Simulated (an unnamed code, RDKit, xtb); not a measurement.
# C2H10ClNSi2: which of the isomers drawn lies lowest?, part 2 of 2

Which of a sample of isomers of C2H10ClNSi2 is the most stable in the gas at 298.15 K, and what are its properties? The sample is small against all isomers, and the most stable one of this formula need not be in it.

xtb, the unnamed code and PySCF; isolated molecules. The steps go on from the part before.

## 10. c719c at MP2/def2-TZVPP

Input file input.yaml:

```yaml
basis:
  gaussian:
    orbitals: def2-TZVPP
crystal:
  periodic: [false, false, false]
  atoms:
    - symbol: C
      position_ang: [1.359722, 0.342100, -1.758059]
    - symbol: C
      position_ang: [1.854082, 0.651038, -0.343321]
    - symbol: Cl
      position_ang: [-1.083028, -1.770248, 0.363071]
    - symbol: "N"
      position_ang: [0.772666, 0.843050, 0.648767]
    - symbol: Si
      position_ang: [-0.013415, 2.424944, 0.708591]
    - symbol: Si
      position_ang: [0.182621, -0.548460, 1.511880]
    - symbol: H
      position_ang: [0.728355, 1.164047, -2.152991]
    - symbol: H
      position_ang: [0.751272, -0.584035, -1.768818]
    - symbol: H
      position_ang: [2.215453, 0.208116, -2.450828]
    - symbol: H
      position_ang: [2.514802, -0.171655, 0.010436]
    - symbol: H
      position_ang: [2.491850, 1.563941, -0.353560]
    - symbol: H
      position_ang: [1.045241, 3.481500, 0.888947]
    - symbol: H
      position_ang: [-0.961179, 2.417059, 1.871692]
    - symbol: H
      position_ang: [-0.778249, 2.760586, -0.546142]
    - symbol: H
      position_ang: [-0.607320, -0.084854, 2.694352]
    - symbol: H
      position_ang: [1.352679, -1.409445, 1.884708]
total_charge: 0
magnetization:
  spin_polarized: false
correlation:
  method: mp2
  frozen_orbitals: {C: 1, Cl: 5, Si: 5, H: 0, "N": 1}
```

On the command line:

```
$ dft run input.yaml --threads 4 --pin off --max-ram 7830MiB --events-out events.jsonl --progress --plain --runs-dir runs
```

The log of the run:

```text
Warning: RAYON_NUM_THREADS=4 ignored (pool sized by the plan → 4); use --threads N
Functional definition: HF
  name "HF"
  exchange = exact_x
  correlation = 0
2066 factors; integrals over basis functions are off by at most 1.1e-3 eV
mean field evaluation 1: about -31929.1547 eV, gradient 4.0e1 eV
mean field evaluation 2: about -31929.5137 eV, gradient 4.0e1 eV
mean field evaluation 4: about -31933.9655 eV, gradient 5.6e0 eV
mean field evaluation 8: about -31934.0661 eV, gradient 2.7e-1 eV
mean field -31934.06643673 eV, -1173.5552958620 hartree, gradient 3.5e-6 eV, S^2 0.000000; 0 other end points of the search recorded, 0 dependent functions left out
18 core orbitals not correlated: weight in the atoms' cores, before any rotation towards them, 1.000 or more for the frozen orbitals, at most 0.000 for the correlated occupied ones
reference -31934.06643673 eV, -1173.5552958620 hartree; 19, 19 occupied and 322, 322 virtual orbitals, 2066 factors
second order -27.33616917 eV of doubles, -0.00000000 eV of singles
Total energy: -31961.40260590 eV, -1174.5598815500 hartree
```

Run time: 11 s. Hardware: 4 threads of Arm Neoverse V1, shared host; peak memory 1.3 GiB.

## 11. c699a at CCSD(T)/def2-SVP

Input file input.yaml:

```yaml
crystal:
  periodic: [false, false, false]
  atoms:
    - symbol: C
      position_ang: [1.274961, -0.213488, -2.239282]
    - symbol: C
      position_ang: [1.457806, -1.102489, -1.010419]
    - symbol: Cl
      position_ang: [-3.042916, -1.283856, 0.887379]
    - symbol: N
      position_ang: [0.330826, -1.000512, -0.091397]
    - symbol: Si
      position_ang: [0.406556, -1.166636, 1.640125]
    - symbol: Si
      position_ang: [-1.732725, -0.462681, 2.321504]
    - symbol: H
      position_ang: [0.370184, -0.509756, -2.810943]
    - symbol: H
      position_ang: [1.152481, 0.847083, -1.941279]
    - symbol: H
      position_ang: [2.143103, -0.292912, -2.924685]
    - symbol: H
      position_ang: [2.376581, -0.796291, -0.463761]
    - symbol: H
      position_ang: [1.640070, -2.155950, -1.338759]
    - symbol: H
      position_ang: [-0.574131, -1.226213, -0.518968]
    - symbol: H
      position_ang: [0.676154, -2.551462, 2.198865]
    - symbol: H
      position_ang: [1.491204, -0.268577, 2.178901]
    - symbol: H
      position_ang: [-2.162957, -0.957679, 3.675334]
    - symbol: H
      position_ang: [-1.900325, 1.031520, 2.283298]
basis:
  gaussian: {orbitals: def2-SVP}
correlation: {method: ccsd_t, frozen_orbitals: {C: 1, Cl: 5, Si: 5, H: 0, "N": 1}}
```

On the command line:

```
$ dft run input.yaml --threads 4 --pin off --max-ram 7830MiB --events-out events.jsonl --progress --plain --runs-dir runs
```

The log of the run, shortened:

```text
Warning: RAYON_NUM_THREADS=4 ignored (pool sized by the plan → 4); use --threads N
[... 2 set-up lines as earlier in the session ...]
[...]
1452 factors; integrals over basis functions are off by at most 1.0e-3 eV
[...]
mean field -31919.22503572 eV, -1173.0098844347 hartree, gradient 2.0e-6 eV, S^2 0.000000; 0 other end points of the search recorded, 0 dependent functions left out
18 core orbitals not correlated: weight in the atoms' cores, before any rotation towards them, 1.000 or more for the frozen orbitals, at most 0.000 for the correlated occupied ones
reference -31919.22503572 eV, -1173.0098844347 hartree; 19, 19 occupied and 109, 109 virtual orbitals, 1452 factors
second order -21.41142098 eV of doubles, -0.00000000 eV of singles
cycle   1  -22.97945698 eV  change    -1.6e0 eV  update   1.0e-1
[...]
cycle   9  -23.73156525 eV  change   -5.8e-6 eV  update   1.9e-5
perturbative correction -0.64922204 eV, -0.0238584698 hartree
Total energy: -31943.60582300 eV, -1173.9058618415 hartree
```

Run time: 25 s. Hardware: 4 threads of Arm Neoverse V1, shared host; peak memory 1.1 GiB.

## 12. Putting it together

Energies in kcal/mol from c719c; G adds the thermal terms to the CCSD(T)/def2-SVP + MP2/def2-TZVPP - MP2/def2-SVP energy. The columns left of the relaxed level are at the tight-binding geometries.

```csv
label,SMILES,spin,GFN2-xTB,HF/STO-3G,r2SCAN-D4/def2-SVP,PBE-D3(BJ)/def2-SVP,HF/def2-SVP,MP2/def2-SVP,CCSD(T)/def2-SVP + MP2/def2-TZVPP - MP2/def2-SVP,G,share at equilibrium,T1
c719c,CCN([SiH3])[SiH2]Cl,singlet,0.0,0.0,0.0,0.0,0.0,0.0,0.0,0.0,100.0 %,0.010
c699a,CCN[SiH2][SiH2]Cl,singlet,27.1,11.3,16.4,13.2,18.0,20.6,19.1,19.3,< 0.1 %,0.010
c576b,CN(C)[Si@H]([SiH3])Cl,singlet,29.1,13.2,19.2,13.6,21.3,22.2,21.1,21.1,< 0.1 %,0.011
```

Lowest found: c719c, `CCN([SiH3])[SiH2]Cl`, a singlet. Bond lengths: C1–C2 1.530 Å, C2–N4 1.480 Å, N4–Si5 1.767 Å, Cl3–Si6 2.101 Å, N4–Si6 1.741 Å, C1–H7 1.109 Å, C1–H8 1.108 Å, C1–H9 1.109 Å, C2–H10 1.113 Å, C2–H11 1.114 Å, Si5–H12 1.507 Å, Si5–H13 1.500 Å, Si5–H14 1.507 Å, Si6–H15 1.496 Å, Si6–H16 1.500 Å. Some angles: C1–C2–N4 114.2°, C2–N4–Si5 117.6°, C2–N4–Si6 118.4°, Si5–N4–Si6 123.2°, Cl3–Si6–N4 113.5°, C1–C2–H10 109.7°, C1–C2–H11 110.0°, N4–C2–H10 108.5°, N4–C2–H11 108.6°, C2–C1–H7 111.3°.

```xyz
16

C     1.3597    0.3421   -1.7581
C     1.8541    0.6510   -0.3433
Cl   -1.0830   -1.7702    0.3631
N     0.7727    0.8430    0.6488
Si   -0.0134    2.4249    0.7086
Si    0.1826   -0.5485    1.5119
H     0.7284    1.1640   -2.1530
H     0.7513   -0.5840   -1.7688
H     2.2155    0.2081   -2.4508
H     2.5148   -0.1717    0.0104
H     2.4918    1.5639   -0.3536
H     1.0452    3.4815    0.8889
H    -0.9612    2.4171    1.8717
H    -0.7782    2.7606   -0.5461
H    -0.6073   -0.0849    2.6944
H     1.3527   -1.4094    1.8847
```

## 13. Summary of results

This closing draws on all 2 parts.

| quantity | value |
| --- | --- |
| lowest structure found | CCN([SiH3])[SiH2]Cl, singlet |
| next finalist | CCN[SiH2][SiH2]Cl, singlet, 19.3 kcal/mol higher in G |
| share at equilibrium, among the finalists | 100.0 % |
| funnel | 23 starts, 22 minima at GFN2-xTB, 8 screening runs, 3 relaxed, 3 ranked |

In words: `CCN([SiH3])[SiH2]Cl` comes out lowest. The margin of 19.3 kcal/mol over the next finalist is beyond the usual error of the last level; it says nothing of structures that weren't ranked. GFN2-xTB, HF/STO-3G, r2SCAN-D4/def2-SVP, PBE-D3(BJ)/def2-SVP, HF/def2-SVP and MP2/def2-SVP already put its bonding pattern lowest among the structures in one piece. 4 minima inside the window were never screened. The search is not exhaustive (a finite list of starts, one conformer a finalist), so a lower isomer can't be ruled out. Only 6 drawn patterns were tried, so whole families of isomers are missing, and the result ranks this sample alone.
